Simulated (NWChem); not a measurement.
```json
[
 {"": "A", "SMILES": "IB(I)I", "formula": "BI3", "geometry optimised at": "PBE0/def2-SVP"},
 {"": "B", "SMILES": "CC(Cl)Cl", "formula": "C2H4Cl2", "geometry optimised at": "PBE0/def2-SVP"},
 {"": "C", "SMILES": "FC(Br)(Br)Br", "formula": "CBr3F", "geometry optimised at": "PBE0/def2-SVP"},
 {"": "D", "SMILES": "FC(Cl)Cl", "formula": "CHCl2F", "geometry optimised at": "PBE0/def2-SVP"}
]
```

Task: Rank by dipole moment, lowest first, as NWChem gives it at B3LYP/def2-SVP; def2 core potentials past Kr.

Result: A (0.00 D), C (0.42 D), D (1.26 D), B (1.89 D)
